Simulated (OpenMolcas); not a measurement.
# Cr²⁺ among point charges: CASSCF and CASPT2 levels and susceptibility

Aim: the splitting of the states of Cr²⁺ in the field of 8 point charges, its lowest levels with spin-orbit coupling and its magnetic susceptibility.

Method: state-averaged CASSCF and CASPT2, spin-orbit coupling by RASSI with atomic mean-field integrals. Code: OpenMolcas 26.06.

## (1) Starting point

| Item | Value |
| --- | --- |
| Species | Cr²⁺ (chromium, Z = 24, 22 electrons) |
| Basis | ANO-RCC-VDZP [5s4p2d1f], 34 functions |
| Scalar Hamiltonian | DKH2, point nucleus |
| Inactive shells | 1s 2s 2p 3s 3p |
| Active space | 4 electrons in 5 orbitals (3d) |
| Some configurations of this space | 3d⁴ |
| Orbitals | optimised for each spin and parity, averaged over all roots |

Outer shells as boxes (Hund's rule):

3d4
```
3d [↑ ][↑ ][↑ ][↑ ][  ]
```

The ion sits among 8 point charges of -1.6 e arranged as a cube (Oh), 1.69 Å from the ion.

The work runs as a chain of OpenMolcas steps in one folder; each step below is one input file. Labels, J, g values, rates, χT and fits are worked out afterwards by a script from the matrices that RASSI stores. The input lists half of the charges; inversion (Group=XYZ) makes the rest.

## (2) Basis and integrals

Contents of a.inp:

```
&GATEWAY
Coord
1

Cr 0.0 0.0 0.0
Basis=ANO-RCC-VDZP
Group=XYZ
NoMove
AngMom=0.0 0.0 0.0
AMFI
XField
4 Angstrom 0
0.975722 0.975722 0.975722 -1.600000
0.975722 0.975722 -0.975722 -1.600000
0.975722 -0.975722 0.975722 -1.600000
0.975722 -0.975722 -0.975722 -1.600000
&SEWARD
```

On the command line:

```bash
$ OMP_NUM_THREADS=1 MOLCAS_MEM=1689 MOLCAS_PROJECT=a pymolcas a.inp > a.log
```

The program printed:

```text
Basis set label: CR.ANO-RCC...5S4P2D1F.

      Electronic valence basis set:
      ------------------
      Associated Effective Charge  24.000000 au
      Associated Actual Charge     24.000000 au
      Nuclear Model: Point charge

      Shell  nPrim  nBasis  Cartesian Spherical Contaminant
         s      21       5        X
         p      15       4        X
         d      10       2                 X
         f       6       1                 X
                  Relativistic Douglas-Kroll-Hess integrals:
                    - DKH order of Hamiltonian: 2
                    - DKH order of Properties : 0
                  Atomic mean-field integrals
```

## (3) Reference wave functions, quintets of even parity, 5 roots

Contents of a.inp:

```
&RASSCF
FileOrb=start.orb
Symmetry=1
Spin=5
nActEl=4 0 0
Inactive=3 6
Ras2=5 0
CIRoot=5 5 1
SDav=5
CIMx=300
Iter=120 100
PrWF=0.3
OrbListing=Nothing
MaxOrb=0
>>> COPY $Project.JobIph JOB001
```

On the command line:

```bash
$ OMP_NUM_THREADS=1 MOLCAS_MEM=1689 MOLCAS_PROJECT=a pymolcas a.inp > a.log
```

start.orb holds the contracted functions of the basis, ordered by shell, or the orbitals of the step before.

The program printed (excerpt; [...] marks lines left out):

```text
[...]
      Number of active orbitals                  5
[...]
      Spin quantum number                      2.0
[...]
      Active orbitals                            5   0
[...]
      Number of CSFs                             5
      Number of root(s) required                 5
[...]
      Convergence after 11 iterations
[...]
      Natural orbitals and occupation numbers for root  1
      sym 1:  -0.000000   1.000000   1.000000   1.000000   1.000000
      Natural orbitals and occupation numbers for root  2
      sym 1:   1.000000  -0.000000   1.000000   1.000000   1.000000
      Natural orbitals and occupation numbers for root  3
      sym 1:   1.000000   1.000000   1.000000   0.000000   1.000000
::    RASSCF root number  1 Total energy:  -1056.95358099
::    RASSCF root number  2 Total energy:  -1056.95358099
::    RASSCF root number  3 Total energy:  -1056.95358099
::    RASSCF root number  4 Total energy:  -1056.89741500
::    RASSCF root number  5 Total energy:  -1056.89741500
```

## (4) Reference wave functions, triplets of even parity, 45 roots

Contents of a.inp:

```
&RASSCF
FileOrb=start.orb
Symmetry=1
Spin=3
nActEl=4 0 0
Inactive=3 6
Ras2=5 0
CIRoot=45 45 1
SDav=45
CIMx=300
Iter=120 100
PrWF=0.3
OrbListing=Nothing
MaxOrb=0
>>> COPY $Project.JobIph JOB002
```

The program printed (excerpt; [...] marks lines left out):

```text
[...]
      Number of active orbitals                  5
[...]
      Spin quantum number                      1.0
[...]
      Active orbitals                            5   0
[...]
      Number of CSFs                            45
      Number of root(s) required                45
[...]
      Convergence after  8 iterations
[...]
      Natural orbitals and occupation numbers for root  1
      sym 1:   0.963083   0.051258   1.966230   0.968036   0.051393
      Natural orbitals and occupation numbers for root  2
      sym 1:   0.050270   0.890817   1.886114   1.049139   0.123660
      Natural orbitals and occupation numbers for root  3
      sym 1:   0.050270   0.123674   1.049156   1.886097   0.890802
::    RASSCF root number  1 Total energy:  -1056.91704244
::    RASSCF root number  2 Total energy:  -1056.91704244
::    RASSCF root number  3 Total energy:  -1056.91704244
[...]
::    RASSCF root number 27 Total energy:  -1056.78809903
::    RASSCF root number 28 Total energy:  -1056.78809903
::    RASSCF root number 29 Total energy:  -1056.78809903
::    RASSCF root number 30 Total energy:  -1056.78693461
```

## (5) CASSCF: singlets of even parity, 50 roots

Contents of a.inp:

```
&RASSCF
FileOrb=start.orb
Symmetry=1
Spin=1
nActEl=4 0 0
Inactive=3 6
Ras2=5 0
CIRoot=50 50 1
SDav=50
CIMx=300
Iter=120 100
PrWF=0.3
OrbListing=Nothing
MaxOrb=0
>>> COPY $Project.JobIph JOB003
```

The program printed (excerpt; [...] marks lines left out):

```text
[...]
      Number of active orbitals                  5
[...]
      Spin quantum number                      0.0
[...]
      Active orbitals                            5   0
[...]
      Number of CSFs                            50
      Number of root(s) required                50
[...]
      Convergence after  8 iterations
[...]
      Natural orbitals and occupation numbers for root  1
      sym 1:   0.030073   0.030073   1.954891   1.954891   0.030073
      Natural orbitals and occupation numbers for root  2
      sym 1:   0.044928   0.020600   1.022981   1.940808   0.970683
      Natural orbitals and occupation numbers for root  3
      sym 1:   0.983381   0.020318   1.953307   1.010372   0.032622
::    RASSCF root number  1 Total energy:  -1056.92212551
::    RASSCF root number  2 Total energy:  -1056.87956574
::    RASSCF root number  3 Total energy:  -1056.87956574
[...]
::    RASSCF root number 27 Total energy:  -1056.73782155
::    RASSCF root number 28 Total energy:  -1056.73705535
::    RASSCF root number 29 Total energy:  -1056.73705535
::    RASSCF root number 30 Total energy:  -1056.72425014
```

## (6) State interaction with spin-orbit coupling

Contents of a.inp:

```
&RASSI
NrOfJobIphs=3 5 45 50
1 2 3 4 5
1 2 3 4 5 6 7 8 9 10 11 12 13 14 15 16 17 18 19 20 21 22 23 24 25 26 27
28 29 30 31 32 33 34 35 36 37 38 39 40 41 42 43 44 45
1 2 3 4 5 6 7 8 9 10 11 12 13 14 15 16 17 18 19 20 21 22 23 24 25 26 27
28 29 30 31 32 33 34 35 36 37 38 39 40 41 42 43 44 45 46 47 48 49 50
IphNames
JOB001
JOB002
JOB003
EJob
SpinOrbit
DIPRint=1.0
SOCoupling=1000.0
Subsets=2
Property=9
'ANGMOM' 1 'ANGMOM' 2 'ANGMOM' 3 'MLTPL  1' 1 'MLTPL  1' 2 'MLTPL  1' 3
'AMFI' 1 'AMFI' 2 'AMFI' 3
SOProperty=3
'ANGMOM' 1 'ANGMOM' 2 'ANGMOM' 3
```

The program printed (excerpt; [...] marks lines left out):

```text
SPIN-FREE ENERGIES:
  (Shifted by EMIN (a.u.) =      -1056.9535809900)
 SF State       Relative EMIN(au)   Rel lowest level(eV)    D:o, cm**(-1)      L_eff
     1             0.0000000000        0.0000000000              0.0000         2.0
     2             0.0000000000        0.0000000000              0.0000         2.0
     3             0.0000000000        0.0000000000              0.0000         2.0
    51             0.0314554828        0.8559472911           6903.6805         4.7
     6             0.0365385480        0.9942645413           8019.2843         3.8
     7             0.0365385480        0.9942645413           8019.2843         3.8
     8             0.0365385480        0.9942645413           8019.2843         3.8
     5             0.0561659892        1.5283544259          12327.0098         2.0
     4             0.0561659892        1.5283544259          12327.0098         2.0
    10             0.0566439288        1.5413598263          12431.9054         4.1
[...]
Eigenvalues of complex Hamiltonian:
   -----------------------------------
  (Shifted by EMIN (a.u.) =      -1056.9535809900)
 SO State       Relative EMIN(au)   Rel lowest level(eV)    D:o, cm**(-1)     J-value
     1            -0.0007321281        0.0000000000              0.0000         1.8
     2            -0.0006870557        0.0012264832              9.8923         1.8
     3            -0.0006870557        0.0012264832              9.8923         1.8
     4            -0.0006870557        0.0012264832              9.8923         1.8
     5            -0.0006496504        0.0022443320             18.1018         2.0
     6            -0.0006496504        0.0022443320             18.1018         1.9
     7            -0.0006496504        0.0022443320             18.1018         1.7
     8             0.0002352789        0.0263244860            212.3213         2.6
     9             0.0002352789        0.0263244860            212.3213         2.6
    10             0.0002572830        0.0269232486            217.1506         2.6
    11             0.0002572830        0.0269232486            217.1506         2.5
[...]
```

Time for these steps: 26 s (1 thread, shared host).

Spin-free states, with their symmetry labels:

```csv
state,degeneracy,E (cm-1),free-ion L (%)
5T2,3,0,D (100)
1A1,1,6904,G (54)
3T1,3,8019,H (48)
5E,2,12327,D (100)
3T2,3,12432,H (39)
1T1,3,16244,I (58)
3T1,3,18494,H (57)
3T2,3,20336,G (56)
3T1,3,23180,G (43)
3E,2,23669,H (47)
1T2,3,24447,I (73)
3T2,3,26999,D (50)
1E,2,28429,G (72)
1T2,3,29834,D (39)
1A1,1,29865,I (52)
3A2,1,30885,F (100)
3E,2,32180,G (50)
3T1,3,33089,H (55)
1T1,3,33834,G (51)
1A2,1,34659,I (76)
3T2,3,36319,D (37)
3A1,1,36575,G (100)
1T2,3,37642,F (38)
3T1,3,39602,F (34)
```

With spin-orbit coupling:

```json
{"E (cm-1)": "0.0", "Degeneracy": "1", "Label": "A1", "2S+1": "5"}
{"E (cm-1)": "9.9", "Degeneracy": "3", "Label": "T1", "2S+1": "5"}
{"E (cm-1)": "18.1", "Degeneracy": "3", "Label": "T2", "2S+1": "5"}
{"E (cm-1)": "212.3", "Degeneracy": "2", "Label": "E", "2S+1": "5"}
{"E (cm-1)": "217.2", "Degeneracy": "3", "Label": "T1", "2S+1": "5"}
{"E (cm-1)": "349.6", "Degeneracy": "3", "Label": "T2", "2S+1": "5"}
{"E (cm-1)": "6847", "Degeneracy": "1", "Label": "A1", "2S+1": "1"}
{"E (cm-1)": "8087", "Degeneracy": "3", "Label": "T1", "2S+1": "3"}
{"E (cm-1)": "8197", "Degeneracy": "1", "Label": "A1", "2S+1": "3"}
{"E (cm-1)": "8266", "Degeneracy": "2", "Label": "E", "2S+1": "3"}
{"E (cm-1)": "8276", "Degeneracy": "3", "Label": "T2", "2S+1": "3"}
{"E (cm-1)": "12368", "Degeneracy": "1", "Label": "A2", "2S+1": "3"}
{"E (cm-1)": "12427", "Degeneracy": "3", "Label": "T2", "2S+1": "5"}
{"E (cm-1)": "12465", "Degeneracy": "2", "Label": "E", "2S+1": "5"}
{"E (cm-1)": "12468", "Degeneracy": "3", "Label": "T1", "2S+1": "5"}
{"E (cm-1)": "12474", "Degeneracy": "1", "Label": "A1", "2S+1": "5"}
{"E (cm-1)": "12532", "Degeneracy": "1", "Label": "A2", "2S+1": "5"}
{"E (cm-1)": "12560", "Degeneracy": "3", "Label": "T2", "2S+1": "3"}
{"E (cm-1)": "12658", "Degeneracy": "3", "Label": "T1", "2S+1": "3"}
{"E (cm-1)": "12687", "Degeneracy": "2", "Label": "E", "2S+1": "3"}
{"E (cm-1)": "16375", "Degeneracy": "3", "Label": "T1", "2S+1": "1"}
{"E (cm-1)": "18650", "Degeneracy": "2", "Label": "E", "2S+1": "3"}
{"E (cm-1)": "18654", "Degeneracy": "1", "Label": "A1", "2S+1": "3"}
{"E (cm-1)": "18657", "Degeneracy": "3", "Label": "T2", "2S+1": "3"}
```

The table of states holds 24 of 43 computed; the rest, higher up, is left out.

Powder χT (cm³ K/mol): 0.43 at 2 K, 0.98 at 5 K, 1.37 at 10 K, 1.54 at 20 K, 1.73 at 50 K, 1.99 at 100 K, 2.22 at 150 K, 2.39 at 200 K, 2.53 at 250 K, 2.63 at 300 K.

A ligand-field fit to the states below 45000 cm-1 gives 10Dq = -12884 cm-1, B = 953 cm-1 and C = 3644 cm-1 (C/B = 3.82), with a deviation of 440 cm-1.

## (7) CASPT2: IPEA 0.25, imaginary shift 0.1 (closed shells correlated: 3s 3p)

Contents of a.inp:

```
>>> COPY JOB001 $Project.JobIph
&CASPT2
Multistate=5 1 2 3 4 5
NoMult
Frozen=2 3
IPEA=0.25
Imaginary=0.1
MaxIter=60
WThr=0.0 0.3 0.05
PrWF=0.5
NoMix
>>> COPY JOB002 $Project.JobIph
&CASPT2
Multistate=45 1 2 3 4 5 6 7 8 9 10 11 12 13 14 15 16 17 18 19 20 21 22
23 24 25 26 27 28 29 30 31 32 33 34 35 36 37 38 39 40 41 42 43 44 45
NoMult
Frozen=2 3
IPEA=0.25
Imaginary=0.1
MaxIter=60
WThr=0.0 0.3 0.05
PrWF=0.5
NoMix
>>> COPY JOB003 $Project.JobIph
&CASPT2
Multistate=50 1 2 3 4 5 6 7 8 9 10 11 12 13 14 15 16 17 18 19 20 21 22
23 24 25 26 27 28 29 30 31 32 33 34 35 36 37 38 39 40 41 42 43 44 45 46
47 48 49 50
NoMult
Frozen=2 3
IPEA=0.25
Imaginary=0.1
MaxIter=60
WThr=0.0 0.3 0.05
PrWF=0.5
NoMix
```

On the command line:

```bash
$ OMP_NUM_THREADS=1 MOLCAS_MEM=1689 MOLCAS_PROJECT=a pymolcas a.inp > a.log
```

The program printed (excerpt; [...] marks lines left out):

```text
[...]
      Active orbitals                            5   0
[...]
      E2 (Variational):          -0.3117342995
      Total energy:           -1057.2653152895
[...]
::    CASPT2 Root  1     Total energy:  -1057.26531529
::    CASPT2 Root  2     Total energy:  -1057.26531649
[...]
::    CASPT2 Root 27     Total energy:  -1057.07136852
::    CASPT2 Root 28     Total energy:  -1057.06847979
::    CASPT2 Root 29     Total energy:  -1057.06863739
::    CASPT2 Root 30     Total energy:  -1057.05781494
```

This run took 6 s in all on 1 thread, shared host.

SS-CASPT2: lowest energy less the reference's lowest, -0.3117 hartree; reference weights 0.922 to 0.945.

Spin-free states, with their symmetry labels:

```csv
state,degeneracy,E (cm-1),free-ion L (%)
5T2,3,0,D (100)
1A1,1,2414,G (54)
3T1,3,4942,H (48)
3T2,3,8375,H (39)
1T1,3,12813,I (58)
5E,2,13772,D (100)
3T1,3,16773,H (57)
3T2,3,17551,G (56)
1T2,3,20051,I (73)
3T1,3,20269,G (43)
3E,2,21251,H (47)
3T2,3,22486,D (50)
1E,2,24660,G (72)
1A1,1,25064,I (52)
1T2,3,25478,D (39)
3A2,1,27700,F (100)
1T1,3,29571,G (51)
3E,2,30879,G (50)
1A2,1,31188,I (76)
3T1,3,31923,H (55)
1T2,3,32608,F (38)
3T2,3,33806,D (37)
3A1,1,34705,G (100)
3T1,3,35811,F (34)
```

With spin-orbit coupling:

```json
{"E (cm-1)": "0", "Degeneracy": "1", "Label": "A1", "2S+1": "5"}
{"E (cm-1)": "14", "Degeneracy": "3", "Label": "T1", "2S+1": "5"}
{"E (cm-1)": "25", "Degeneracy": "3", "Label": "T2", "2S+1": "5"}
{"E (cm-1)": "220", "Degeneracy": "2", "Label": "E", "2S+1": "5"}
{"E (cm-1)": "230", "Degeneracy": "3", "Label": "T1", "2S+1": "5"}
{"E (cm-1)": "360", "Degeneracy": "3", "Label": "T2", "2S+1": "5"}
{"E (cm-1)": "2490", "Degeneracy": "1", "Label": "A1", "2S+1": "1"}
{"E (cm-1)": "5030", "Degeneracy": "1", "Label": "A1", "2S+1": "3"}
{"E (cm-1)": "5030", "Degeneracy": "3", "Label": "T1", "2S+1": "3"}
{"E (cm-1)": "5200", "Degeneracy": "2", "Label": "E", "2S+1": "3"}
{"E (cm-1)": "5210", "Degeneracy": "3", "Label": "T2", "2S+1": "3"}
{"E (cm-1)": "8370", "Degeneracy": "1", "Label": "A2", "2S+1": "3"}
{"E (cm-1)": "8460", "Degeneracy": "3", "Label": "T2", "2S+1": "3"}
{"E (cm-1)": "8610", "Degeneracy": "3", "Label": "T1", "2S+1": "3"}
{"E (cm-1)": "8630", "Degeneracy": "2", "Label": "E", "2S+1": "3"}
{"E (cm-1)": "12970", "Degeneracy": "3", "Label": "T1", "2S+1": "1"}
{"E (cm-1)": "13910", "Degeneracy": "1", "Label": "A1", "2S+1": "5"}
{"E (cm-1)": "13920", "Degeneracy": "3", "Label": "T1", "2S+1": "5"}
{"E (cm-1)": "13920", "Degeneracy": "2", "Label": "E", "2S+1": "5"}
{"E (cm-1)": "13930", "Degeneracy": "3", "Label": "T2", "2S+1": "5"}
{"E (cm-1)": "13930", "Degeneracy": "1", "Label": "A2", "2S+1": "5"}
{"E (cm-1)": "16920", "Degeneracy": "2", "Label": "E", "2S+1": "3"}
{"E (cm-1)": "16940", "Degeneracy": "3", "Label": "T2", "2S+1": "3"}
{"E (cm-1)": "16960", "Degeneracy": "1", "Label": "A1", "2S+1": "3"}
```

Powder χT (cm³ K/mol): 0.32 at 2 K, 0.77 at 5 K, 1.23 at 10 K, 1.51 at 20 K, 1.72 at 50 K, 1.98 at 100 K, 2.20 at 150 K, 2.38 at 200 K, 2.52 at 250 K, 2.62 at 300 K.

A ligand-field fit to the states below 45000 cm-1 gives 10Dq = -13819 cm-1, B = 733 cm-1 and C = 3283 cm-1 (C/B = 4.48), with a deviation of 613 cm-1.

## (8) The methods side by side

A. CASSCF
B. SS-CASPT2, IPEA 0.25, imaginary shift 0.1 (closed shells correlated: 3s 3p)

```csv
method,ground state,first state of that spin (cm-1),first gap with spin-orbit (cm-1),χT at 300 K
A,5T2,5E 12330,9.9,2.63
B,5T2,5E 13770,13.8,2.62
```

## (9) Results

| quantity | value |
| --- | --- |
| method | SS-CASPT2, IPEA 0.25, imaginary shift 0.1 (closed shells correlated: 3s 3p) |
| spin-free ground state | 5T2, 3-fold in its orbital part |
| first state of the same spin within the active space | 5E at 13800 cm⁻¹ |
| lowest level | 1-fold A1 |
| next level | 13.8 cm⁻¹ |
| χT at 300 K | 2.62 cm³ K/mol |
| effective moment at 300 K | 4.58 μB |

Cost by method:

```csv
method,time of its own steps,time with the reference
A. CASSCF,26 s,26 s
"B. SS-CASPT2, IPEA 0.25, imaginary shift 0.1, +3s 3p",6 s,32 s
```

Times are of one thread on a shared host.

What this shows: The spin-free ground state (5T2) comes to 100 % from free-ion D terms and keeps the highest spin of the shell. χT at 300 K is 2.62, against 3.01 cm³ K/mol for the spin alone, so spin-orbit coupling lowers it. An active space of the d shell alone favours high spin; real ions in strong fields can be low spin. A ligand-field fit to the states below 45000 cm-1 gives 10Dq = -13819 cm-1, B = 733 cm-1 and C = 3283 cm-1 (C/B = 4.48), with a deviation of 613 cm-1. CASPT2 does not keep the components of a term degenerate, and the means are used. The field of point charges can differ much from that of real complexes. With metal d orbitals alone active, the gaps between spin states are rough; where two lie within a few thousand cm-1, their order is open. This is an electrostatic model: the charges have no orbitals.
